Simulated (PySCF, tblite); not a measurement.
# C3H8B2F3P: geometry, infrared bands and NMR shifts

Wanted: the infrared bands and NMR shifts of C3H8B2F3P (`FB(F)/C=C/[C@@H](F)[BH2-][PH3+]`), by calculation.

Programs: tblite 0.8.0 and PySCF 2.14.0, with density-fitted response routines of our own. Each step states its level of theory. These are calculated values for one molecule in the gas phase, unless marked as measured. Atoms count from 0, in the outputs and in this text.

### 1 The starting structure

17 atoms, charge 0, multiplicity 1; geometry from: force field or distance geometry start.

Bonds of the start (Å): F0–B1 1.46, B1–F2 1.45, B1–C3 1.56, C3–C4 1.31, C4–C5 1.49, C5–F6 1.39, C5–B7 1.59, B7–P8 1.91, C3–H9 1.09, C4–H10 1.10, C5–H11 1.12, B7–H12 1.22, B7–H13 1.17, P8–H14 1.41, P8–H15 1.41, P8–H16 1.40.

### 2 Relaxing the molecule with GFN2-xTB

Job settings and geometry (Å):

```
{"job": {"kind": "relax", "xc": "GFN2-xTB", "basis": "xTB"}, "charge": 0, "multiplicity": 1}
F      4.062300    -1.698700    -0.210900
B      3.369300    -0.480500     0.184300
F      4.134900     0.735000     0.350500
C      1.844200    -0.567200     0.507000
C      1.004100    -0.352800    -0.480700
C     -0.467000    -0.413600    -0.286600
F     -0.907600    -1.714500    -0.070600
B     -0.981800     0.461000     0.933700
P     -2.802000     0.883500     0.533100
H      1.535200    -0.810700     1.522900
H      1.348100    -0.116900    -1.496000
H     -0.974100    -0.016700    -1.202100
H     -1.029200    -0.202200     1.952000
H     -0.335300     1.412300     1.140600
H     -3.010600     2.277000     0.439100
H     -3.165300     0.288200    -0.693500
H     -3.632200     0.328900     1.516800
```

Started as:

```sh
$ OMP_NUM_THREADS=1 python probes_run.py task.json out
```

One launch serves the whole session: the jobs run in the order shown.

What it wrote:

```text
step      E/eV     max force
  0    -807.88322    3.569
  1    -808.38845    2.339
  2    -808.53104    4.175
  3    -808.74394    0.678
  4    -808.80908    0.591
  5    -808.90613    0.710
  6    -808.92783    0.545
  7    -808.96462    0.319
  8    -808.97655    0.377
  9    -808.99278    0.316
 10    -809.00386    0.304
 11    -809.01399    0.227
 12    -809.02062    0.227
 13    -809.02547    0.193
 14    -809.02880    0.138
 15    -809.03136    0.132
 16    -809.03393    0.151
 17    -809.03680    0.162
 18    -809.03958    0.129
 19    -809.04179    0.123
 20    -809.04336    0.088
 21    -809.04470    0.090
 22    -809.04615    0.100
 23    -809.04779    0.125
 24    -809.04961    0.129
 25    -809.05153    0.111
 26    -809.05331    0.095
 27    -809.05463    0.080
 28    -809.05550    0.083
 29    -809.05624    0.086
 30    -809.05724    0.095
 31    -809.05869    0.121
 32    -809.06053    0.149
 33    -809.06256    0.137
 34    -809.06492    0.133
 35    -809.06825    0.186
 36    -809.07355    0.269
 37    -809.08139    0.292
 38    -809.09150    0.292
 39    -809.10482    0.296
 40    -809.12147    0.328
 41    -809.12977    0.567
 42    -809.13960    0.617
 43    -809.17093    0.351
 44    -809.18924    0.298
 45    -809.22932    0.445
 46    -809.24394    0.367
 47    -809.27053    0.279
 48    -809.30376    0.380
 49    -809.31760    0.493
 50    -809.34321    0.462
 51    -809.36214    0.515
 52    -809.37919    0.489
 53    -809.39897    0.549
 54    -809.41887    0.567
 55    -809.43667    0.223
 56    -809.45190    0.296
 57    -809.46965    0.257
 58    -809.48423    0.294
 59    -809.49761    0.381
 60    -809.50832    0.254
 61    -809.51711    0.188
 62    -809.52213    0.145
 63    -809.52557    0.161
 64    -809.52785    0.161
 65    -809.53016    0.115
 66    -809.53393    0.155
 67    -809.53836    0.142
 68    -809.54286    0.203
 69    -809.54738    0.162
 70    -809.55196    0.180
 71    -809.55686    0.210
 72    -809.56199    0.174
 73    -809.56655    0.139
 74    -809.56980    0.110
 75    -809.57242    0.119
 76    -809.57514    0.113
 77    -809.57815    0.114
 78    -809.58126    0.124
 79    -809.58428    0.112
 80    -809.58720    0.132
 81    -809.59002    0.146
 82    -809.59273    0.114
 83    -809.59560    0.117
 84    -809.59894    0.167
 85    -809.60258    0.163
 86    -809.60597    0.165
 87    -809.60973    0.185
 88    -809.61419    0.198
 89    -809.62122    0.232
 90    -809.62988    0.218
 91    -809.63849    0.234
 92    -809.64495    0.240
 93    -809.65450    0.223
 94    -809.66432    0.248
 95    -809.67332    0.184
 96    -809.67648    0.212
 97    -809.67999    0.149
 98    -809.68420    0.124
 99    -809.68703    0.125
100    -809.68888    0.080
101    -809.68980    0.072
102    -809.69051    0.073
103    -809.69140    0.071
104    -809.69252    0.080
105    -809.69357    0.068
106    -809.69434    0.067
107    -809.69486    0.047
108    -809.69529    0.048
109    -809.69575    0.040
110    -809.69621    0.039
111    -809.69668    0.050
112    -809.69720    0.056
113    -809.69773    0.063
114    -809.69821    0.064
115    -809.69866    0.065
116    -809.69921    0.067
117    -809.69993    0.063
118    -809.70078    0.056
119    -809.70159    0.057
120    -809.70232    0.071
121    -809.70306    0.094
122    -809.70390    0.106
123    -809.70478    0.110
124    -809.70562    0.103
125    -809.70629    0.076
126    -809.70680    0.050
127    -809.70713    0.044
128    -809.70748    0.044
129    -809.70796    0.070
130    -809.70867    0.097
131    -809.70955    0.087
132    -809.71033    0.061
133    -809.71084    0.048
134    -809.71122    0.044
135    -809.71177    0.075
136    -809.71265    0.106
137    -809.71375    0.117
138    -809.71473    0.083
139    -809.71536    0.043
140    -809.71567    0.042
141    -809.71588    0.040
142    -809.71610    0.040
143    -809.71653    0.045
144    -809.71712    0.058
145    -809.71809    0.061
146    -809.71903    0.060
147    -809.71964    0.061
148    -809.72006    0.057
149    -809.72049    0.069
150    -809.72100    0.053
151    -809.72157    0.045
152    -809.72204    0.049
153    -809.72239    0.037
154    -809.72266    0.036
155    -809.72286    0.027
156    -809.72301    0.027
157    -809.72317    0.030
158    -809.72342    0.042
159    -809.72378    0.051
160    -809.72419    0.046
161    -809.72456    0.051
162    -809.72491    0.048
163    -809.72536    0.054
164    -809.72610    0.076
165    -809.72730    0.103
166    -809.72889    0.113
167    -809.73013    0.118
168    -809.73102    0.114
169    -809.73228    0.094
170    -809.73303    0.071
171    -809.73394    0.094
172    -809.73499    0.080
173    -809.73619    0.111
174    -809.73832    0.182
175    -809.73980    0.116
176    -809.74123    0.110
177    -809.74251    0.070
178    -809.74313    0.069
179    -809.74360    0.078
180    -809.74399    0.052
181    -809.74427    0.084
182    -809.74470    0.044
183    -809.74512    0.033
184    -809.74552    0.036
185    -809.74591    0.030
186    -809.74613    0.049
187    -809.74635    0.040
188    -809.74654    0.035
189    -809.74689    0.029
190    -809.74703    0.032
191    -809.74722    0.031
192    -809.74737    0.026
193    -809.74754    0.025
194    -809.74774    0.035
195    -809.74801    0.045
196    -809.74830    0.049
197    -809.74856    0.053
198    -809.74883    0.046
199    -809.74917    0.042
200    -809.74962    0.060
201    -809.75016    0.080
202    -809.75072    0.074
203    -809.75117    0.053
204    -809.75157    0.051
205    -809.75195    0.059
206    -809.75244    0.062
207    -809.75270    0.048
208    -809.75283    0.047
209    -809.75294    0.037
210    -809.75301    0.027
211    -809.75311    0.020
212    -809.75318    0.017
213    -809.75324    0.016
214    -809.75327    0.011
215    -809.75328    0.006
```

Relaxation path: (not every step is listed)

```
step  energy from step 0 (eV)  largest force (eV/Å)
   0                   0.0000                3.5692
   1                  -0.5052                2.3390
   2                  -0.6478                4.1752
   3                  -0.8607                0.6777
   4                  -0.9259                0.5908
   5                  -1.0229                0.7099
   6                  -1.0446                0.5455
   7                  -1.0814                0.3195
   8                  -1.0933                0.3773
  28                  -1.1723                0.0828
  48                  -1.4205                0.3798
  68                  -1.6596                0.2032
  88                  -1.7310                0.1982
 108                  -1.8121                0.0476
 128                  -1.8243                0.0437
 148                  -1.8368                0.0567
 168                  -1.8478                0.1138
 188                  -1.8633                0.0351
 208                  -1.8696                0.0469
 210                  -1.8698                0.0273
 211                  -1.8699                0.0202
 212                  -1.8700                0.0175
 213                  -1.8700                0.0155
 214                  -1.8700                0.0112
 215                  -1.8701                0.0060
```

Distances of close pairs at the start and the end, largest changes first:

```
  bond  before (Å)  after (Å)  change (Å)
 F0–B1       1.456      1.325      -0.131
 B1–F2       1.446      1.325      -0.121
 C5–B7       1.587      1.669      +0.081
P8–H15       1.411      1.376      -0.035
B7–H12       1.216      1.187      -0.029
 B1–C3       1.561      1.533      -0.028
 C3–C4       1.314      1.342      +0.028
P8–H14       1.412      1.384      -0.028
```

The next job starts from the end point, and lists it.

### 3 Harmonic vibrations with GFN2-xTB

Job settings and geometry (Å):

```
{"job": {"kind": "ir", "xc": "GFN2-xTB", "basis": "xTB"}, "charge": 0, "multiplicity": 1}
F      3.185889    -2.151527     1.598783
B      2.810954    -1.090054     0.899139
F      3.752928    -0.163235     0.797528
C      1.416502    -0.945714     0.279390
C      1.025029     0.131021    -0.420287
C     -0.316618     0.362379    -0.975559
F     -1.058498    -0.845513    -0.978561
B     -1.188021     1.420276    -0.024032
P     -2.088000     0.150697     1.108002
H      0.713664    -1.762970     0.390286
H      1.705798     0.959924    -0.559797
H     -0.258124     0.673302    -2.021377
H     -0.517792     2.119254     0.661860
H     -2.023725     2.006556    -0.630647
H     -2.775623     0.613421     2.216838
H     -3.068442    -0.652841     0.573284
H     -1.322918    -0.812944     1.724702
```

What it wrote:

```text
mode    cm-1     km/mol
  1      33.7      4.46
  2      44.9      0.27
  3      88.8      3.86
  4     113.9      5.30
  5     151.3      2.14
  6     179.8     32.95
  7     205.4      1.33
  8     255.3     10.24
  9     291.0      2.59
 10     368.9      2.01
 11     384.6     12.42
 12     400.1      1.28
 13     463.4     16.47
 14     486.8     15.00
 15     534.9     73.53
 16     587.4      1.04
 17     649.2     13.15
 18     740.4      8.55
 19     747.8     11.53
 20     809.0     14.16
 21     823.2      0.68
 22     900.4     34.05
 23     930.7     87.39
 24     970.3    230.54
 25    1015.8     23.78
 26    1048.2     30.23
 27    1080.0     37.09
 28    1100.7     22.76
 29    1105.2     17.16
 30    1114.2    140.63
 31    1187.9    124.23
 32    1193.0      9.88
 33    1248.9    233.40
 34    1261.6     46.75
 35    1288.7    193.69
 36    1316.6    394.26
 37    1630.6    310.96
 38    2367.5    138.11
 39    2424.1    101.97
 40    2438.7    102.74
 41    2484.5    136.26
 42    2495.1    101.29
 43    2947.8     32.26
 44    3050.9     14.85
 45    3072.3     28.72
```

Which atoms move in the most intense modes:

```
cm⁻¹  km/mol                                atoms
 970   230.5          H12 28 %, H13 25 %, B7 14 %
1114   140.6                    H11 48 %, C5 18 %
1249   233.4                    B1 46 %, H10 23 %
1289   193.7  H10 29 %, B1 25 %, H9 16 %, C4 10 %
1317   394.3            B1 39 %, H9 23 %, C3 16 %
1631   311.0                     C4 51 %, C3 44 %
2368   138.1                             H14 93 %
2484   136.3                             H13 92 %
```

### 4 Nuclear shieldings: PBE0/pcSseg-1

Settings changed since step 3:

```diff
@@ -1,2 +1,2 @@
-{"job": {"kind": "ir", "xc": "GFN2-xTB", "basis": "xTB"}, "charge": 0, "multiplicity": 1}
+{"job": {"kind": "nmr", "xc": "PBE0", "basis": "pcSseg-1"}, "charge": 0, "multiplicity": 1}
 F      3.185889    -2.151527     1.598783
```

Method: GIAO PBE0/pcSseg-1 NMR shielding, non-relativistic, gas phase.

What it wrote:

```text
coarse grid: 15272 points
cycle   1  E = -808.9389196818  dE =  1.016e+00  |g| = 7.834e-01  |ddm| = 3.600e+00
cycle   2  E = -808.8862230286  dE =  5.270e-02  |g| = 1.035e+00  |ddm| = 1.303e+00
cycle   3  E = -809.0525068071  dE = -1.663e-01  |g| = 9.708e-02  |ddm| = 6.997e-01
cycle   4  E = -809.0544991258  dE = -1.992e-03  |g| = 3.718e-02  |ddm| = 1.303e-01
cycle   5  E = -809.0547880432  dE = -2.889e-04  |g| = 1.328e-02  |ddm| = 3.982e-02
cycle   6  E = -809.0548206824  dE = -3.264e-05  |g| = 3.743e-03  |ddm| = 1.119e-02
cycle   7  E = -809.0548237031  dE = -3.021e-06  |g| = 9.115e-04  |ddm| = 3.510e-03
final grid: 145760 points
cycle   8  E = -809.1224170036  dE = -7.358e-05  |g| = 7.503e-03  |ddm| = 3.325e-02
cycle   9  E = -809.1224119531  dE =  5.051e-06  |g| = 9.245e-03  |ddm| = 1.406e-02
cycle  10  E = -809.1224301978  dE = -1.824e-05  |g| = 1.460e-03  |ddm| = 7.692e-03
cycle  11  E = -809.1224305578  dE = -3.599e-07  |g| = 3.587e-04  |ddm| = 1.359e-03
cycle  12  E = -809.1224305828  dE = -2.499e-08  |g| = 1.294e-04  |ddm| = 3.250e-04
cycle  13  E = -809.1224305864  dE = -3.608e-09  |g| = 4.025e-05  |ddm| = 1.303e-04
cycle  14  E = -809.1224305868  dE = -3.947e-10  |g| = 6.609e-06  |ddm| = 4.546e-05
converged SCF energy = -809.1224305868

GIAO shielding tensors (ppm)
atom      isotropic    diamagn.    paramagn.     s11        s22        s33       span
  0 F      257.513     465.756    -208.242    107.366    302.118    363.056    255.689
  1 B       76.593     193.668    -117.075     60.434     80.040     89.304     28.870
  2 F      267.741     469.033    -201.293    107.180    313.162    382.880    275.701
  3 C       79.043     257.176    -178.132    -17.353     72.079    182.403    199.756
  4 C        7.503     259.533    -252.030   -132.288      8.626    146.173    278.460
  5 C       88.526     245.820    -157.293     48.651     74.497    142.431     93.780
  6 F      377.514     478.701    -101.187    335.597    361.105    435.841    100.244
  7 B      138.791     190.463     -51.673    122.179    139.444    154.749     32.570
  8 P      492.165     967.501    -475.336    459.548    489.932    527.014     67.465
  9 H       26.219      33.857      -7.638     22.965     24.339     31.353      8.388
 10 H       24.093      32.539      -8.446     20.269     23.996     28.015      7.745
 11 H       25.988      30.197      -4.210     23.244     24.770     29.949      6.705
 12 H       30.370      29.551       0.819     26.820     29.684     34.607      7.787
 13 H       29.468      29.827      -0.359     26.198     28.572     33.633      7.436
 14 H       28.407      28.185       0.222     24.026     24.606     36.589     12.564
 15 H       28.000      29.633      -1.634     23.162     25.464     35.374     12.212
 16 H       27.803      31.131      -3.328     22.705     26.677     34.028     11.323
```

It took 70 s on 1 thread of Arm Neoverse N1, shared host; peak memory 0.81 GiB.

Shifts follow as δ = σ(reference) − σ, with reference shieldings (ppm) from runs at the same level and on the same kind of geometry: ¹H TMS 31.72, ¹³C TMS 186.9, ¹⁹F CFCl3 170.9, ³¹P H3PO4 318.4, ¹¹B BF3·OEt2 100.1. The references are single molecules in the gas phase, so shifts against H2O, NH3, PH3, H3PO4 or CFCl3 are not on the usual liquid scales and can be off by tens of ppm. Atoms listed in one row are averaged.

```
        atoms                                      environment  σ (ppm)  δ (ppm)  δ scaled to CDCl3
           C4                                        alkene CH      7.5    179.4              173.2
           C3                                        alkene CH     79.0    107.9              103.4
           C5                 allylic sp3 CH bonded to B and F     88.5     98.4               94.1
          H10                         hydrogen on an alkene CH    24.09     7.62               7.29
          H11  hydrogen on an allylic sp3 CH bonded to B and F    25.99     5.73               5.51
           H9                         hydrogen on an alkene CH    26.22     5.50               5.29
H14, H15, H16             hydrogen on a phosphorus bonded to B    28.07     3.65                  –
          H13               hydrogen on a boron bonded to C, P    29.47     2.25                  –
          H12               hydrogen on a boron bonded to C, P    30.37     1.35                  –
       F0, F2                             fluorine bonded to B    262.6    -91.7                  –
           F6                        fluorine on an sp3 carbon    377.5   -206.6                  –
           B1                           boron bonded to C, 2 F     76.6     23.5                  –
           B7                        boron bonded to C, P, 2 H    138.8    -38.7                  –
           P8                      phosphorus bonded to B, 3 H    492.2   -173.8                  –
```

The scaled column applies a straight-line fit of computed shieldings to shifts measured in CDCl3, and one for carbons that bear F (root-mean-square error 0.16 ppm for H, 1.9 ppm for C).

Charges from the same density, by scheme (e):

```
 atoms  Mulliken    IAO  Hirshfeld  ESP fit
F0, F2     -0.30  -0.32      -0.15    -0.32
    B1      0.76   0.70       0.29     0.78
    C3     -0.39  -0.39      -0.17    -0.54
    C4     -0.14  -0.06      -0.01    -0.05
    C5      0.07   0.06       0.01     0.13
    F6     -0.37  -0.36      -0.10    -0.25
    B7     -0.23  -0.47      -0.10    -0.05
    P8      0.14   0.62       0.31     0.34
```

Mayer bond orders: F0–B1 1.10, B1–F2 1.10, B1–C3 1.02, C3–C4 1.78, C4–C5 1.07, C5–F6 0.78, C5–B7 0.85, B7–P8 0.77.

### 5 What came out

| quantity | value |
| --- | --- |
| strongest single infrared mode (GFN2-xTB) | 1317 cm⁻¹, 394 km/mol |
| zero-point energy (GFN2-xTB) | 68.7 kcal/mol |
| ¹³C shifts against TMS (PBE0/pcSseg-1) | 179.4, 107.9, 98.4 ppm |
| ¹H shifts against TMS (PBE0/pcSseg-1, means over atoms taken as alike) | 7.62, 5.73, 5.50, 3.65, 2.25, 1.35 ppm |
| ¹⁹F shifts against CFCl3 (PBE0/pcSseg-1, means over atoms taken as alike) | -91.7, -206.6 ppm |
| ¹¹B shifts against BF3·OEt2 (PBE0/pcSseg-1) | 23.5, -38.7 ppm |
| ³¹P shifts against H3PO4 (PBE0/pcSseg-1) | -173.8 ppm |

Relaxing lowered the energy by 1.870 eV in 215 steps; the close pair that moved most is F0–B1, from 1.456 to 1.325 Å. All 45 modes are real, so the xTB geometry is a minimum. The strongest single mode, at 1317 cm⁻¹, is carried by B1, H9, C3. Unscaled tight-binding wavenumbers are off by several per cent, some by more. Its intensities can rank the bands wrongly.
